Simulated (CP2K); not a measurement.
# C8H16 (trans-1-ethyl-2-methylcyclopentane) at PM6

Aim: the vertical ionisation energy of C8H16 (trans-1-ethyl-2-methylcyclopentane) at PM6, from 2 runs. 

Program for the calculation: CP2K 2026.2.

2 further runs of the same task are left out: 1 that didn't finish, 1 set aside as unsound or not needed.

## (1) The structure to begin with

C8H16: 24 atoms, total charge 0, spin state singlet. SMILES: `CC[C@@H]1CCC[C@H]1C`. The coordinates come from a GFN2-xTB relaxation. This is one conformer, not always the lowest.

Some bond lengths: C1–C2 1.525 Å, C2–C3 1.526 Å, C3–C4 1.536 Å, C4–C5 1.540 Å, C5–C6 1.533 Å, C3–C7 1.536 Å, C6–C7 1.530 Å, C7–C8 1.522 Å, C1–H9 1.087 Å, C1–H10 1.088 Å, C1–H11 1.088 Å, C2–H12 1.093 Å, C2–H13 1.092 Å, C3–H14 1.095 Å, C4–H15 1.089 Å, C4–H16 1.091 Å. Some angles: C1–C2–C3 112.5°, C2–C3–C4 113.4°, C2–C3–C7 113.7°, C4–C3–C7 103.6°, C3–C4–C5 106.3°, C4–C5–C6 105.9°, C5–C6–C7 104.9°, C3–C7–C6 102.6°, C3–C7–C8 114.2°, C6–C7–C8 112.8°.

## (2) Energy and forces at PM6

Input file gas.inp:

```
&GLOBAL
  PROJECT gas
  RUN_TYPE ENERGY_FORCE
  PRINT_LEVEL MEDIUM
&END

&FORCE_EVAL
  METHOD QS
  &DFT
    CHARGE 0
    MULTIPLICITY 1
    &QS
      METHOD PM6
      EPS_DEFAULT 1.0E-10
      &SE
        &COULOMB
          CUTOFF [angstrom] 50
          RC_RANGE [angstrom] 0
        &END
        &EXCHANGE
          CUTOFF [angstrom] 50
          RC_RANGE [angstrom] 0
        &END
      &END
    &END
    &POISSON
      PERIODIC NONE
      POISSON_SOLVER ANALYTIC
    &END
    &SCF
      SCF_GUESS ATOMIC
      EPS_SCF 1.0E-06
      MAX_SCF 50
      &OT ON
        MINIMIZER DIIS
        PRECONDITIONER FULL_ALL
      &END
      &OUTER_SCF
        EPS_SCF 1.0E-06
        MAX_SCF 10
      &END
    &END
    &PRINT
      &MOMENTS
        PERIODIC F
        REFERENCE COM
        MAX_MOMENT 1
      &END
      &MO_CUBES
        NLUMO 1
        NHOMO -1
        WRITE_CUBE F
      &END
      &HIRSHFELD OFF
      &END
    &END
  &END
  ! atoms, cell and kinds
  &SUBSYS
    &CELL
      ABC [angstrom] 15.4 15.8 14.5
      PERIODIC NONE
    &END
    &COORD
      C      5.481900     6.080625     6.885080
      C      6.984930     6.313245     6.989610
      C      7.337050     7.786935     7.173470
      C      6.966830     8.657815     5.963650
      C      7.978880     9.818175     5.939390
      C      8.955890     9.546805     7.089310
      C      8.840120     8.045215     7.356770
      C      9.380700     7.645935     8.721970
      H      5.073750     6.575485     6.007510
      H      4.975110     6.470345     7.765210
      H      5.266430     5.017165     6.809030
      H      7.475340     5.935015     6.089040
      H      7.371140     5.746485     7.839680
      H      6.815930     8.162825     8.060630
      H      5.941930     9.019755     6.030420
      H      7.051650     8.066525     5.050630
      H      8.509030     9.839195     4.986720
      H      7.487120    10.782835     6.061900
      H      8.647320    10.092605     7.983480
      H      9.974620     9.847315     6.845640
      H      9.386230     7.498485     6.580530
      H      8.816960     8.136395     9.513280
      H      9.314490     6.570525     8.867220
      H     10.424890     7.937455     8.813780
    &END
  &END
  ! extra output
  &PRINT
    &FORCES ON
    &END
  &END
&END
```

Started as:

```sh
$ OMP_NUM_THREADS=1 cp2k.psmp -i gas.inp -o gas.out
```

Output, shortened:

```text
CP2K| version string:                                       CP2K version 2026.2
[...]
 GLOBAL| Method name                                                        CP2K
[...]
 GLOBAL| Run type                                                   ENERGY_FORCE
[...]
                             - Atoms:                                         24
[...]
                             - Spherical basis functions:                     48
[...]
 Number of electrons:                                                         48
[...]
     1 OT DIIS     0.15E+00    0.0     0.29299735       -31.1397498728 -3.11E+01
[...]
    10 OT DIIS     0.15E+00    0.0     0.00000063       -44.0447243479 -1.30E-09
  *** SCF run converged in    10 steps ***
  Core-core repulsion energy [eV]:                           5590.13940861280935
  Core Hamiltonian energy [eV]:                             -1891.98187557951678
  Two-electron integral energy [eV]:                        -9793.35086823784695
  Electronic energy [eV]:                                   -6788.65730969844026
  Total energy [eV]:                                        -1198.51790108563114
  Atomic reference energy [eV]:                              1196.99759957186507
  Heat of formation [kcal/mol]:                               -35.05898855482989
[...]
 SE_DIPOLE| Moment [Debye]          0.01995850       0.05819646      -0.07780121
 SE_DIPOLE| Derivative [a.u.]       0.00000000       0.00000000       0.00000000
 *** WARNING in qs_scf_post_se.F:140 :: Printing of MO cube files not ***
 *** implemented for Semi-Empirical method.                           ***
 ENERGY| Total FORCE_EVAL ( QS ) energy [hartree]            -44.044724347969037
 FORCES| Atomic forces [hartree/bohr]
 FORCES|   Atom     x               y               z               |f|
 FORCES|      1  2.67352829E-03  5.43073329E-04  7.56195019E-04   2.83099154E-03
 FORCES|      2 -1.98463785E-03  1.02425319E-03 -2.04183334E-03   3.02604782E-03
 FORCES|      3 -6.42774045E-03 -3.62870067E-03  1.81305483E-03   7.60068968E-03
 FORCES|      4 -4.70302867E-04  2.93727599E-03 -2.81368706E-03   4.09458300E-03
 FORCES|      5 -1.47390147E-03 -5.16007394E-04  3.20095760E-04   1.59408609E-03
 FORCES|      6  3.34599335E-03  5.62241021E-03 -9.81603996E-04   6.61594396E-03
 FORCES|      7  5.81841002E-03 -5.72759037E-03  4.18199998E-03   9.17323881E-03
 FORCES|      8 -1.58672620E-03  1.76163687E-03 -1.77394565E-03   2.96107205E-03
 FORCES|      9 -3.64926984E-03  1.54633766E-03 -3.31975706E-03   5.17002103E-03
 FORCES|     10 -4.31685438E-03  1.00606718E-03  2.81286950E-03   5.24972740E-03
 FORCES|     11 -2.50604309E-03 -3.83602398E-03 -4.51037291E-04   4.60421183E-03
 FORCES|     12  4.43207043E-03 -5.10454263E-03 -5.43487077E-03   8.67395089E-03
 FORCES|     13  4.75842025E-03 -5.47397404E-03  5.41633116E-03   9.05227033E-03
[...]
```

Wall time 0.66 s (1 thread of Arm Neoverse V2, shared host).

## (3) The doublet cation, same level

Input file qs.inp:

```
&GLOBAL
    PROJECT qs
    RUN_TYPE ENERGY_FORCE
    PRINT_LEVEL MEDIUM
&END GLOBAL

&FORCE_EVAL
    METHOD QUICKSTEP
    &DFT
        CHARGE 1
        MULTIPLICITY 2
        UKS T
        &QS
            METHOD PM6
            EPS_DEFAULT 1.0E-10
            &SE
                &COULOMB
                    CUTOFF [angstrom] 50
                    RC_RANGE [angstrom] 0
                &END COULOMB
                &EXCHANGE
                    CUTOFF [angstrom] 50
                    RC_RANGE [angstrom] 0
                &END EXCHANGE
            &END SE
        &END QS
        &POISSON
            PERIODIC NONE
            POISSON_SOLVER ANALYTIC
        &END POISSON
        &SCF
            SCF_GUESS ATOMIC
            EPS_SCF 1.0E-06
            MAX_SCF 40
            &OT ON
                MINIMIZER DIIS
                PRECONDITIONER FULL_ALL
            &END OT
            &OUTER_SCF
                EPS_SCF 1.0E-06
                MAX_SCF 10
            &END OUTER_SCF
        &END SCF
        &PRINT
            &MOMENTS
                PERIODIC F
                REFERENCE COM
                MAX_MOMENT 1
            &END MOMENTS
            &MO_CUBES
                NLUMO 5
                NHOMO -1
                WRITE_CUBE F
            &END MO_CUBES
            &HIRSHFELD OFF
            &END HIRSHFELD
        &END PRINT
    &END DFT
    &SUBSYS
        &CELL
            ABC [angstrom] 15.4 15.8 14.5
            PERIODIC NONE
        &END CELL
        &COORD
            C      5.481900     6.080625     6.885080
            C      6.984930     6.313245     6.989610
            C      7.337050     7.786935     7.173470
            C      6.966830     8.657815     5.963650
            C      7.978880     9.818175     5.939390
            C      8.955890     9.546805     7.089310
            C      8.840120     8.045215     7.356770
            C      9.380700     7.645935     8.721970
            H      5.073750     6.575485     6.007510
            H      4.975110     6.470345     7.765210
            H      5.266430     5.017165     6.809030
            H      7.475340     5.935015     6.089040
            H      7.371140     5.746485     7.839680
            H      6.815930     8.162825     8.060630
            H      5.941930     9.019755     6.030420
            H      7.051650     8.066525     5.050630
            H      8.509030     9.839195     4.986720
            H      7.487120    10.782835     6.061900
            H      8.647320    10.092605     7.983480
            H      9.974620     9.847315     6.845640
            H      9.386230     7.498485     6.580530
            H      8.816960     8.136395     9.513280
            H      9.314490     6.570525     8.867220
            H     10.424890     7.937455     8.813780
        &END COORD
    &END SUBSYS
    &PRINT
        &FORCES ON
        &END FORCES
    &END PRINT
&END FORCE_EVAL
```

Started as:

```sh
$ OMP_NUM_THREADS=1 cp2k.psmp -i qs.inp > qs.out 2>&1
```

Output, shortened:

```text
CP2K| version string:                                       CP2K version 2026.2
[...]
 GLOBAL| Method name                                                        CP2K
[...]
 GLOBAL| Run type                                                   ENERGY_FORCE
[...]
                             - Atoms:                                         24
[...]
                             - Spherical basis functions:                     48
[...]
 Number of electrons:                                                         24
[...]
     1 OT DIIS     0.15E+00    0.0     0.14811509       -30.7320836507 -3.07E+01
[...]
    30 OT DIIS     0.15E+00    0.0     0.00000091       -43.6636362436 -2.16E-09
  *** SCF run converged in    30 steps ***
  Core-core repulsion energy [eV]:                           5590.13940861280935
  Core Hamiltonian energy [eV]:                             -1876.13598379214955
  Two-electron integral energy [eV]:                        -9804.30278243391149
  Electronic energy [eV]:                                   -6778.28737500910574
  Total energy [eV]:                                        -1188.14796639629526
  Atomic reference energy [eV]:                              1196.99759957186507
  Heat of formation [kcal/mol]:                               204.07740530900128
[...]
 SE_DIPOLE| Moment [Debye]         -1.06300716       0.04427970      -0.83524819
 SE_DIPOLE| Derivative [a.u.]       0.00000000       0.00000000       0.00000000
 *** WARNING in qs_scf_post_se.F:140 :: Printing of MO cube files not ***
 *** implemented for Semi-Empirical method.                           ***
 ENERGY| Total FORCE_EVAL ( QS ) energy [hartree]            -43.663636244292860
[...]
```

Run time: 1.7 s. Hardware: 1 thread of Arm Neoverse V2, shared host.

## (4) Summary of results

Level: PM6.

```
                                                 quantity           value
                              singlet C8H16: total energy    -44.04472 Eh
                             singlet C8H16: dipole moment          0.10 D
 singlet C8H16: heat of formation at this unrelaxed shape  -35.1 kcal/mol
                  singlet C8H16: largest force on an atom      0.631 eV/Å
                             doublet cation: total energy    -43.66364 Eh
doublet cation: heat of formation at this unrelaxed shape  204.1 kcal/mol
                 doublet cation: largest force on an atom      5.183 eV/Å
       vertical ionisation energy (to the doublet cation)       10.370 eV
```

In words: The vertical ionisation energy comes to 10.37 eV (239 kcal/mol). The largest force (singlet C8H16) is 0.63 eV/Å: the shape isn't a stationary point for this species at this level.
